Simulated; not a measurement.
# Co2Te: one candidate structure, part 2 of 2

Where does Co2Te go from the start given, fluorite type (Fm-3m, No. 225)?

DFT PBE, scalar-relativistic, plane waves, PAW. Earlier steps stand in the parts before.

**4. Full relaxation**

The input, input.yaml:

```yaml
crystal:
  lattice:
    - [0.0, 2.8672024182, 2.8672024182]
    - [2.8672024182, 0.0, 2.8672024182]
    - [2.8672024182, 2.8672024182, 0.0]
  atoms:
    - { symbol: Co, position: [0.25, 0.25, 0.25], spin: 0.19 }
    - { symbol: Co, position: [0.75, 0.75, 0.75], spin: 0.19 }
    - { symbol: Te, position: [0.0, 0.0, 0.0] }
basis:
  ecutwfc: 420
kpoints:
  mp_grid: { grid: [14, 14, 14] }
hamiltonian:
  xc: pbe
scf:
  occupations: { method: gaussian, width: 0.1 }
output:
  forces: true
  stress: true
  eigenvalues: true
  populations: true
magnetization:
  spin_polarized: true
relax:
  adjacent_minimum: "off"
  f_tol: 0.01
  max_steps: 80
  cell: { stress_tol: 0.05 }
```

Started as:

```console
$ dft run input.yaml --threads 1 --pin off --max-ram 2560MiB --backend cpu --events-out ev --progress --plain --runs-dir out
```

The program printed, shortened:

```text
Warning: RAYON_NUM_THREADS=1 ignored (pool sized by the plan → 1); use --threads N
[...]
Pseudopotentials: kind: paw
Pseudopotential: Co, paw, valence charge 17, recommended cutoff 420 eV (normal), Co.paw
Pseudopotential: Te, paw, valence charge 16, recommended cutoff 420 eV (normal), Te.paw
Functional definition: PBE
[...]
Crystal: 3 atoms, lattice volume = 47.142 Å³
Basis set: ecut = 420 eV, 941 PW (Γ), exchange–correlation on 60×60×60 points (8 copies of the dense FFT grid, shifted against one another)
Bands: 31, of which v1, the nominal top of the filled ones, is band 25 counted from 1 (24 counted from 0)
Symmetry: 48 space group operations
Space group: Fm-3m (ITA 225), of the structure as read, at distance tolerance 3.6e-5 Å
Magnetic group: BNS 225.116 (UNI 1618), of the structure as read, at distance tolerance 3.6e-5 Å
k-points: 104 of 2744
[...]
Starting moments: Σ|m| = 0.38 μB on 2 of 3 sites
[...]
        0.000000       0.000000      -0.006767
  P = ⅓ Tr σ = -0.0068 GPa (-0.068 kbar)
--- Band table (eV; the first three rows and the last of 208) ---
[...]
--- Relaxed structure (2 steps of the walk, 2 accepted, 1 SCFs on fresh bases) ---
  F+E_penalty+E_count = -17231.51927843 eV   max|allowed force component| = 1.395e-16 eV/Å   (the final SCF, on the basis selected at the relaxed cell)
  cell:  # Å, volume = 47.1017 Å³
    - [1.2738430082238974e-35, 2.86639155052789, 2.86639155052789]
    - [2.86639155052789, -2.8661467685037693e-35, 2.86639155052789]
    - [2.86639155052789, 2.86639155052789, 3.503068272615718e-35]
  atoms:
    - { symbol: Co, position: [0.24999999999999997, 0.24999999999999997, 0.24999999999999997] }
    - { symbol: Co, position: [0.75, 0.75, 0.75] }
    - { symbol: Te, position: [4.081574164617173e-37, -8.746230352751083e-37, 3.2069511293420617e-36] }
--- Löwdin populations: 3 sites ---
  site symbol       q [e]    m [muB]
     0     Co     16.7863     0.1555
     1     Co     16.7863     0.1555
     2     Te     15.8095     0.0002
  spilling = 0.012359 (of n_electrons = 50.000000)
```

It took 63 s on 1 thread of Arm Neoverse V2, shared host; peak memory 0.52 GiB.

Relaxation path:

| step | energy from step 1 (eV/cell) | largest force component (eV/Å) | pressure (GPa) | volume (Å³) |
| --- | --- | --- | --- | --- |
| 1 | 0.0000 | 0.0000 | -0.13 | 47.14 |
| 2 | 0.0000 | 0.0000 | -0.01 | 47.10 |
| 3 | 0.0000 | 0.0000 | -0.01 | 47.10 |

Step 1 is the start. Step 3 repeats the geometry before it on a plane-wave basis chosen anew for that cell, so its energy need not be comparable with the rows above.

Lengths and angles in the start's conventional setting:

|  | before | after | change |
| --- | --- | --- | --- |
| a (Å) | 5.734 | 5.733 | 0.0 % |
| b (Å) | 5.734 | 5.733 | 0.0 % |
| c (Å) | 5.734 | 5.733 | 0.0 % |
| volume (Å³/atom) | 15.71 | 15.70 | -0.1 % |
| shortest distance (Å) | 2.483 | 2.482 | 0.0 % |
| space group (0.01 Å) | Fm-3m | Fm-3m | same |

Forces and stress were held to the start's 48 operations: a distortion of lower symmetry was not tested.

Site by site:

| atom | moment in the atom's sphere (μB) | Löwdin electrons |
| --- | --- | --- |
| Co1 | 0.16 | 16.79 |
| Co2 | 0.16 | 16.79 |
| Te3 | 0.00 | 15.81 |

The Löwdin counts miss 0.62 of the 50 electrons, which the atomic orbitals do not span, so they are no charges.

**5. Reference for the rattle test**

The input, input.yaml:

```yaml
crystal:
  lattice:
    - [-2.8663915505, 0.0, -2.8663915505]
    - [-2.8663915505, -2.8663915505, 0.0]
    - [-5.7327831011, 2.8663915505, 2.8663915505]
  atoms:
    - { symbol: Co, position: [0.625, 0.625, 0.125], spin: 0.18 }
    - { symbol: Co, position: [0.125, 0.125, 0.625], spin: 0.18 }
    - { symbol: Co, position: [0.875, 0.875, 0.375], spin: 0.18 }
    - { symbol: Co, position: [0.375, 0.375, 0.875], spin: 0.18 }
    - { symbol: Te, position: [1.0, 1.0, 0.0] }
    - { symbol: Te, position: [0.5, 0.5, 0.5] }
basis:
  ecutwfc: 420
kpoints:
  mp_grid: { grid: [8, 8, 8] }
hamiltonian:
  xc: pbe
scf:
  occupations: { method: gaussian, width: 0.1 }
output:
  forces: true
  stress: true
  eigenvalues: true
  populations: true
magnetization:
  spin_polarized: true
```

Started as:

```console
$ dft run input.yaml --threads 1 --pin off --max-ram 2560MiB --backend cpu --events-out ev --progress --plain --runs-dir out
```

The program printed, shortened:

```text
Warning: RAYON_NUM_THREADS=1 ignored (pool sized by the plan → 1); use --threads N
[...]
[... 4 set-up lines as earlier in the session ...]
[...]
Crystal: 6 atoms, lattice volume = 94.203 Å³
Basis set: ecut = 420 eV, 1853 PW (Γ), exchange–correlation on 60×60×96 points (8 copies of the dense FFT grid, shifted against one another)
Bands: 61, of which v1, the nominal top of the filled ones, is band 50 counted from 1 (49 counted from 0)
Symmetry: 24 space group operations
Space group: Fm-3m (ITA 225), of the structure as read, at distance tolerance 4.6e-5 Å
Magnetic group: BNS 225.116 (UNI 1618), of the structure as read, at distance tolerance 4.6e-5 Å
k-points: 65 of 512
[...]
Starting moments: Σ|m| = 0.72 μB on 4 of 6 sites
[...]
Entropy (-TS):   -0.029112 eV (-4.852 meV/atom)
Fermi energy:    15.900401 eV
[...]
--- Forces (eV/Å), atoms counted from 1 ---
  atom   1  Co    -0.00020407     0.00020407     0.00020407
  atom   2  Co    -0.00020407     0.00020407     0.00020407
  atom   3  Co     0.00020407    -0.00020407    -0.00020407
  atom   4  Co     0.00020407    -0.00020407    -0.00020407
  atom   5  Te     0.00000000     0.00000000    -0.00000000
  atom   6  Te    -0.00000000    -0.00000000    -0.00000000
[...]
--- Stress (GPa, compression-positive) ---
        0.005158       0.001498       0.001498
        0.001498       0.005158      -0.001498
        0.001498      -0.001498       0.005158
  P = ⅓ Tr σ = 0.0052 GPa (0.052 kbar)
--- Band table (eV; the first three rows and the last of 130) ---
[...]
--- Löwdin populations: 6 sites ---
  site symbol       q [e]    m [muB]
     0     Co     16.7869     0.1638
     1     Co     16.7869     0.1638
     2     Co     16.7869     0.1638
     3     Co     16.7869     0.1638
     4     Te     15.8087    -0.0010
     5     Te     15.8087    -0.0010
  spilling = 0.012351 (of n_electrons = 100.000000)
```

Run time: 78 s. Hardware: 1 thread of Arm Neoverse V2, shared host; peak memory 0.76 GiB.

Site by site:

| atom | moment in the atom's sphere (μB) | Löwdin electrons |
| --- | --- | --- |
| Co1 | 0.17 | 16.79 |
| Co2 | 0.17 | 16.79 |
| Co3 | 0.17 | 16.79 |
| Co4 | 0.17 | 16.79 |
| Te5 | 0.00 | 15.81 |
| Te6 | 0.00 | 15.81 |

The Löwdin counts miss 1.24 of the 100 electrons, which the atomic orbitals do not span, so they are no charges.

The cell is 2 times the relaxed one, so that distortions of longer period can show.

**6. Random kick, then relaxation**

Atoms are moved at random (σ = 0.15 Å a coordinate) and the cell is strained at random by about 1.5 %.

The input, input.yaml:

```yaml
crystal:
  lattice:
    - [-2.8887848366, 0.0104786454, -2.844231588]
    - [-2.8896294591, -2.8946136383, 0.0113232679]
    - [-5.7771097854, 2.8811412376, 2.8332930548]
  atoms:
    - { symbol: Co, position: [0.6445628308, 0.6042931778, 0.1248199534], spin: 0.18 }
    - { symbol: Co, position: [0.115511192, 0.0681589978, 0.6392047986], spin: 0.18 }
    - { symbol: Co, position: [0.9355871555, 0.9373407166, 0.3694488637], spin: 0.18 }
    - { symbol: Co, position: [0.3322598393, 0.3579016144, 0.8907301091], spin: 0.18 }
    - { symbol: Te, position: [1.0291203377, 1.004974736, -0.0186934736] }
    - { symbol: Te, position: [0.4429586448, 0.5273307574, 0.4944897487] }
basis:
  ecutwfc: 420
kpoints:
  mp_grid: { grid: [8, 8, 8] }
hamiltonian:
  xc: pbe
scf:
  occupations: { method: gaussian, width: 0.1 }
output:
  forces: true
  stress: true
  eigenvalues: true
  populations: true
magnetization:
  spin_polarized: true
relax:
  adjacent_minimum: "off"
  f_tol: 0.015
  max_steps: 120
  cell: { stress_tol: 0.15 }
```

Started as:

```console
$ dft run input.yaml --threads 1 --pin off --max-ram 2560MiB --backend cpu --events-out ev --progress --plain --runs-dir out
```

The program printed:

```text
Warning: RAYON_NUM_THREADS=1 ignored (pool sized by the plan → 1); use --threads N
[... 9 set-up lines as earlier in the session ...]
Crystal: 6 atoms, lattice volume = 95.113 Å³
Basis set: ecut = 420 eV, 1857 PW (Γ), exchange–correlation on 60×60×96 points (8 copies of the dense FFT grid, shifted against one another)
Bands: 61, of which v1, the nominal top of the filled ones, is band 50 counted from 1 (49 counted from 0)
Symmetry: 1 space group operations
Space group: P1 (ITA 1), of the structure as read, at distance tolerance 4.6e-5 Å
Magnetic group: BNS 1.1 (UNI 1), of the structure as read, at distance tolerance 4.6e-5 Å
k-points: 260 of 512 (time reversal used)
[... 6 set-up lines as earlier in the session ...]
Starting moments: Σ|m| = 0.72 μB on 4 of 6 sites
[... 2 set-up lines as earlier in the session ...]
iter 1 solved again at ethr=2.21e-3 eV; its pass at ethr=3.10e-3 eV (dr2=2.21e0 eV) is discarded
SCF iter   1: F=—  HF=-34451.225737 eV  |F-HF|=—  |Δ(HF+E_count)|=         —  Δρ=2.32e-2 (↑2.32e-2 ↓2.32e-2)  dr2=2.21e0  dr2_m=2.28e-2  M=0.717 μB ∫|m|=0.785 μB  β_m=0.30  ethr=2.21e-3  ⟨swp⟩=1.6  Hψ=150743  notcnv=0
Mixer restart at iter 1: flushing history
preconditioner: auto → Kerker (q_TF=auto, 2.751 Å⁻¹)  [metal: Δε(μ)=0.001 eV  Ē_g=6.649 eV  σ=0.100 eV  W_gap=0.00  n_scr=28 (ndim 8)  ℏωp=26.4 eV  f_vac=0.005  D(μ)=7.15/eV (n_scr^D=90)]
spin=Collinear: Kerker preconditioning applied to the charge; magnetization (m = ρ↑ − ρ↓) channel mixes plain (no charge-response kernel on spin).
SCF iter   2: F=—  HF=-34455.141493 eV  |F-HF|=—  |Δ(HF+E_count)|=    3.92e0  Δρ=2.18e-2 (↑2.18e-2 ↓2.03e-2)  dr2=2.14e0  dr2_m=1.47e-2  M=0.728 μB ∫|m|=0.803 μB  β_m=0.65  ethr=2.21e-3  ⟨swp⟩=2.0  Hψ=36868  notcnv=0
SCF iter   3: F=—  HF=-34460.509225 eV  |F-HF|=—  |Δ(HF+E_count)|=    5.37e0  Δρ=1.25e-2 (↑1.25e-2 ↓1.20e-2)  dr2=9.87e-1  dr2_m=2.91e-3  M=0.735 μB ∫|m|=0.828 μB  β_m=0.82  ethr=2.14e-3  ⟨swp⟩=2.6  Hψ=50020  notcnv=0  defer=1677
SCF iter   4: F=—  HF=-34461.076008 eV  |F-HF|=—  |Δ(HF+E_count)|=   5.67e-1  Δρ=1.91e-2 (↑1.91e-2 ↓1.76e-2)  dr2=1.06e0  dr2_m=1.09e-3  M=0.741 μB ∫|m|=0.841 μB  β_m=0.66  ethr=9.87e-4  ⟨swp⟩=2.1  Hψ=49049  notcnv=0  defer=1715
SCF iter   5: F=—  HF=-34461.028803 eV  |F-HF|=—  |Δ(HF+E_count)|=   4.72e-2  Δρ=5.05e-3 (↑4.61e-3 ↓5.05e-3)  dr2=4.95e-2  dr2_m=2.18e-4  M=0.740 μB ∫|m|=0.849 μB  β_m=0.83  ethr=9.87e-4  ⟨swp⟩=2.6  Hψ=48932  notcnv=0  defer=1803
SCF iter   6: F=—  HF=-34461.051051 eV  |F-HF|=—  |Δ(HF+E_count)|=         —  Δρ=8.07e-3 (↑6.30e-3 ↓8.07e-3)  dr2=9.10e-2  dr2_m=9.50e-3  M=0.811 μB ∫|m|=0.926 μB  β_m=0.83  ethr=4.95e-5  ⟨swp⟩=2.0  Hψ=57691  notcnv=0  defer=1813
Mixer restart at iter 6: flushing history
SCF iter   7: F=—  HF=-34461.076868 eV  |F-HF|=—  |Δ(HF+E_count)|=   2.58e-2  Δρ=9.01e-3 (↑9.01e-3 ↓7.54e-3)  dr2=1.26e-1  dr2_m=4.72e-3  M=0.851 μB ∫|m|=0.973 μB  β_m=0.64  ethr=4.95e-5  ⟨swp⟩=2.1  Hψ=61670  notcnv=0  defer=1818
[... 10 lines left out ...]
SCF iter  18: F=—  HF=-34461.046958 eV  |F-HF|=—  |Δ(HF+E_count)|=   4.85e-9  Δρ=4.40e-6 (↑2.14e-6 ↓4.40e-6)  dr2=3.03e-8  dr2_m=1.71e-9  M=0.922 μB ∫|m|=1.069 μB  β_m=0.92  ethr=9.91e-11  ⟨swp⟩=2.0  Hψ=40490  notcnv=0  defer=1826
SCF iter  19: F=-34461.046958 eV  HF=-34461.046958 eV  |F-HF|=3.60e-8  |Δ(HF+E_count)|=   8.49e-9  Δρ=3.46e-6 (↑3.16e-6 ↓3.46e-6)  dr2=3.93e-8  dr2_m=2.74e-10  M=0.922 μB ∫|m|=1.068 μB  ethr=3.03e-11  ⟨swp⟩=8.7  Hψ=131187  notcnv=0
SCF 1 converged in 19 iterations: F = -34461.046958 eV  dr2 = 3.93e-8
relax step   1: F+E_penalty+E_count = -34461.04695833 eV  Δ(F+E_penalty+E_count) = +0.000e0 eV  max|allowed force component| = 4.278e0 eV/Å  Δτ_max = 0.0000 Å  P = +10.389 GPa  Ω = 95.113 Å³  (19 SCF iters, dr2 threshold 1.00e-7 eV, accepted)
Crystal: 6 atoms, lattice volume = 94.077 Å³
Basis set: ecut = 420 eV, 1845 PW (Γ), exchange–correlation on 60×60×96 points (8 copies of the dense FFT grid, shifted against one another)
Initial density: handed on by an earlier stage of this run
Starting moments: Σ|m| = 0.72 μB on 4 of 6 sites; this step starts from the density that it was given
Initial wavefunctions: those handed on with the density
iter 1 solved again at ethr=4.78e-4 eV; its pass at ethr=3.10e-3 eV (dr2=4.78e-1 eV) is discarded
SCF iter   1: F=—  HF=-34462.778704 eV  |F-HF|=—  |Δ(HF+E_count)|=         —  Δρ=1.38e-2 (↑1.19e-2 ↓1.38e-2)  dr2=4.77e-1  dr2_m=4.40e-2  M=0.761 μB ∫|m|=0.926 μB  β_m=0.30  ethr=4.78e-4  ⟨swp⟩=1.3  Hψ=142856  notcnv=0
preconditioner: auto → Kerker (q_TF=auto, 2.756 Å⁻¹)  [metal: Δε(μ)=0.002 eV  Ē_g=7.073 eV  σ=0.100 eV  W_gap=0.01  n_scr=28 (ndim 8)  ℏωp=26.5 eV  f_vac=0.030  D(μ)=4.93/eV (n_scr^D=40)]
spin=Collinear: Kerker preconditioning applied to the charge; magnetization (m = ρ↑ − ρ↓) channel mixes plain (no charge-response kernel on spin).
SCF iter   2: F=—  HF=-34462.718028 eV  |F-HF|=—  |Δ(HF+E_count)|=   6.07e-2  Δρ=9.70e-3 (↑9.38e-3 ↓9.70e-3)  dr2=2.71e-1  dr2_m=2.44e-2  M=0.753 μB ∫|m|=0.916 μB  β_m=0.63  ethr=4.77e-4  ⟨swp⟩=2.0  Hψ=36356  notcnv=0
SCF iter   3: F=—  HF=-34462.676992 eV  |F-HF|=—  |Δ(HF+E_count)|=   4.10e-2  Δρ=6.55e-3 (↑6.01e-3 ↓6.55e-3)  dr2=9.99e-2  dr2_m=9.15e-4  M=0.742 μB ∫|m|=0.899 μB  β_m=0.53  ethr=2.71e-4  ⟨swp⟩=2.1  Hψ=48989  notcnv=0  defer=1
SCF iter   4: F=—  HF=-34462.648945 eV  |F-HF|=—  |Δ(HF+E_count)|=   2.80e-2  Δρ=2.33e-3 (↑2.33e-3 ↓1.93e-3)  dr2=1.50e-2  dr2_m=4.01e-4  M=0.735 μB ∫|m|=0.890 μB  β_m=0.66  ethr=9.99e-5  ⟨swp⟩=2.0  Hψ=47290  notcnv=0  defer=117
SCF iter   5: F=—  HF=-34462.648810 eV  |F-HF|=—  |Δ(HF+E_count)|=   1.35e-4  Δρ=1.26e-3 (↑1.26e-3 ↓1.26e-3)  dr2=3.90e-3  dr2_m=9.30e-5  M=0.735 μB ∫|m|=0.890 μB  β_m=0.57  ethr=1.50e-5  ⟨swp⟩=2.0  Hψ=41552  notcnv=0  defer=117
SCF iter   6: F=—  HF=-34462.647801 eV  |F-HF|=—  |Δ(HF+E_count)|=   1.01e-3  Δρ=6.07e-4 (↑4.99e-4 ↓6.07e-4)  dr2=5.18e-4  dr2_m=3.99e-5  M=0.736 μB ∫|m|=0.890 μB  β_m=0.70  ethr=3.90e-6  ⟨swp⟩=2.0  Hψ=42868  notcnv=0  defer=117
SCF iter   7: F=—  HF=-34462.648022 eV  |F-HF|=—  |Δ(HF+E_count)|=   2.21e-4  Δρ=6.67e-4 (↑5.49e-4 ↓6.67e-4)  dr2=8.73e-4  dr2_m=1.73e-5  M=0.735 μB ∫|m|=0.889 μB  β_m=0.70  ethr=5.18e-7  ⟨swp⟩=2.0  Hψ=41940  notcnv=0  defer=117
Step cancelled. What follows is not a result of the run: it is the report of the last solve that finished, which converged after 19 SCF iterations.
Magnetization: 0.9216 μB (50.4608 up, 49.5392 down)
Absolute magnetization: 1.0692 μB (∫|ρ↑−ρ↓|, with the PAW one-centre terms)
Spin contamination: 0.0307 ħ² per cell (⟨S²⟩ above its minimum at these occupations)
Per-site moments (μB) at R_I (Å): [(0.10831861737394258, 1.0144807120500516), (0.3602884858592849, 0.9426711974249632), (0.284630789058818, 0.8858811453608993), (0.2037785631166366, 0.9002290232073372), (-0.0020597677074227546, 0.9002290232073372), (-0.00014691219028049263, 0.8858811453608993)]
Free energy (F): -34461.046958 eV
Harris-Foulkes:  -34461.046958 eV  (|F-HF|=3.60e-8)
Internal energy: -34461.019753 eV  (E = F + TS)
E sigma→0 (E₀):  -34461.033355 eV
Entropy (-TS):   -0.027206 eV (-4.534 meV/atom)
Fermi energy:    15.573227 eV
--- Per-component energies (eV) ---
  E_band       = -1504.235874
  E_kinetic    = 2194.481497
  E_local      = -15702.242577  (includes V_loc(G=0)·N_el)
  E_nonlocal   = 1236.735716
  E_hartree    = 7282.791946
  E_xc         = -884.421458
  E_vxc        = -1029.451236  (∫ρ·V_xc dr)
  E_paw        = -15416.852855  (= ΣΔE_a)
  E_vpaw       = -2769.346515  (= ΣTr[D̂ρ^β])
  E_aug_tail   = -0.000068  (compensation charges beyond the density's cutoff)
  E_ewald      = -13171.511954
  E_smearing   = -0.027206  (= −TS)
  E_closure    = 0.000000  (closes the sum)
  Σ components = -34461.046958   (vs F -34461.046958, Δ=0.00e0)
--- Forces (eV/Å), atoms counted from 1 ---
  atom   1  Co    -0.22624938    -0.90341177    -0.06350789
  atom   2  Co    -0.42152335    -2.35752872     0.09158619
  atom   3  Co     3.34913765    -2.48729659     2.23945258
  atom   4  Co    -1.97917885    -1.88700368    -2.70222800
  atom   5  Te     1.00907356     3.35706837     3.49127998
  atom   6  Te    -1.73121626     4.27816432    -3.05654319
  max |Σ_I F_I| component: 4.34e-5 eV/Å
--- Stress (GPa, compression-positive) ---
       10.716812      -0.375738      -0.073315
       -0.375739      12.425094      -2.804529
       -0.073316      -2.804529       8.025993
  P = ⅓ Tr σ = 10.3893 GPa (103.893 kbar)
--- Band table (eV; the first three rows and the last of 520) ---
  k-point 0 ↑: bands = ["-79.1481", "-79.0600", "-78.9988", "-78.9110", "-42.6472", "-42.5572", "-42.5336", "-42.5139", "-42.3749", "-42.3597", "-42.3447", "-42.3346", "-42.2985", "-42.2483", "-42.1941", "-42.1680", "-22.3591", "-22.3409", "-22.3320", "-22.3194", "-22.3091", "-22.3041", "-22.2958", "-22.2850", "-22.2615", "-22.2529", "1.3303", "2.5796", "8.3654", "10.4524", "10.6876", "10.7858", "11.0203", "11.4589", "12.7571", "12.9986", "13.4448", "13.6267", "13.7387", "13.8725", "14.0400", "14.1891", "14.3725", "14.5566", "14.7686", "14.8737", "14.9711", "15.1490", "15.2987", "16.7600", "16.8520", "17.5926", "17.6152", "18.2550", "18.3490", "18.7700", "19.5423", "19.6360", "20.1643", "20.6130", "21.3321"]
  k-point 1 ↑: bands = ["-79.1481", "-79.0600", "-78.9988", "-78.9110", "-42.6472", "-42.5572", "-42.5337", "-42.5139", "-42.3752", "-42.3593", "-42.3447", "-42.3348", "-42.2985", "-42.2483", "-42.1941", "-42.1680", "-22.3591", "-22.3409", "-22.3319", "-22.3194", "-22.3091", "-22.3041", "-22.2958", "-22.2850", "-22.2615", "-22.2529", "1.3662", "2.5183", "8.4668", "10.4392", "10.6566", "10.7602", "11.0035", "11.4603", "12.7803", "13.0024", "13.4109", "13.5489", "13.8155", "13.9211", "14.0475", "14.2267", "14.3981", "14.6179", "14.7351", "14.8632", "14.9439", "15.1452", "15.2706", "16.7538", "16.8516", "17.3587", "17.5688", "18.0513", "18.3551", "18.8786", "19.5547", "19.9869", "20.2219", "20.6465", "21.3474"]
  k-point 2 ↑: bands = ["-79.1481", "-79.0600", "-78.9988", "-78.9110", "-42.6471", "-42.5571", "-42.5337", "-42.5138", "-42.3757", "-42.3585", "-42.3446", "-42.3352", "-42.2985", "-42.2483", "-42.1941", "-42.1680", "-22.3591", "-22.3410", "-22.3319", "-22.3194", "-22.3091", "-22.3041", "-22.2958", "-22.2850", "-22.2615", "-22.2529", "1.4704", "2.3546", "8.7455", "10.3088", "10.6074", "10.7419", "10.9589", "11.4635", "12.8420", "13.0177", "13.3235", "13.4557", "13.8858", "14.0718", "14.0970", "14.3128", "14.4890", "14.6141", "14.7568", "14.8473", "14.9024", "15.1039", "15.2059", "16.6121", "16.7757", "16.9780", "17.4869", "17.8743", "18.3841", "18.8335", "19.9751", "20.2796", "20.4282", "20.8698", "21.3840"]
  k-point 259 ↓: bands = ["-78.8138", "-78.7801", "-78.7222", "-78.6579", "-42.3433", "-42.2995", "-42.2531", "-42.2009", "-42.1243", "-42.1039", "-42.0757", "-42.0511", "-42.0397", "-42.0365", "-41.9205", "-41.7769", "-22.3614", "-22.3439", "-22.3327", "-22.3205", "-22.3098", "-22.3058", "-22.2941", "-22.2838", "-22.2614", "-22.2535", "2.6357", "2.7858", "8.6138", "9.2496", "9.9858", "10.4280", "10.7522", "11.1735", "13.1903", "13.3173", "13.3755", "13.6689", "13.7298", "13.9444", "14.1087", "14.1930", "14.4692", "14.5449", "14.6099", "14.7770", "14.9018", "14.9179", "15.0875", "15.3131", "15.9582", "16.0636", "16.4407", "16.6046", "18.6378", "19.1243", "21.1881", "21.4652", "22.0871", "22.6835", "23.0253"]
End of that report.
Error: SIGTERM received: cancelled by the caller after 7 completed SCF iterations
```

It took 14 min on 1 thread of Arm Neoverse V2, shared host.

Time ran out before the run ended; nothing from it is used below.

**7. Results**

The summary covers parts 1 to 2. Changes of volume or cell count from the first structure of part 1.

Formation energies count from the elements, computed with the same settings in runs not shown here.

| quantity | value |
| --- | --- |
| cell (conventional) | a = 5.733 Å, b = 5.733 Å, c = 5.733 Å, α = 90.00°, β = 90.00°, γ = 90.00° |
| space group | Fm-3m (No. 225) |
| volume | 15.70 Å³/atom |
| gap on the mesh | none (metal) |
| formation energy from the elements | +0.250 eV/atom |
| largest moment | 0.16 μB |

**Reading.** The space group stayed Fm-3m, and from the first guess the volume went from 17.28 to 15.70 Å³/atom. The formation energy of +0.25 eV/atom is positive, so the elements lie lower than this structure; another structure of the compound can lie lower. Spin-orbit coupling is left out for Te.
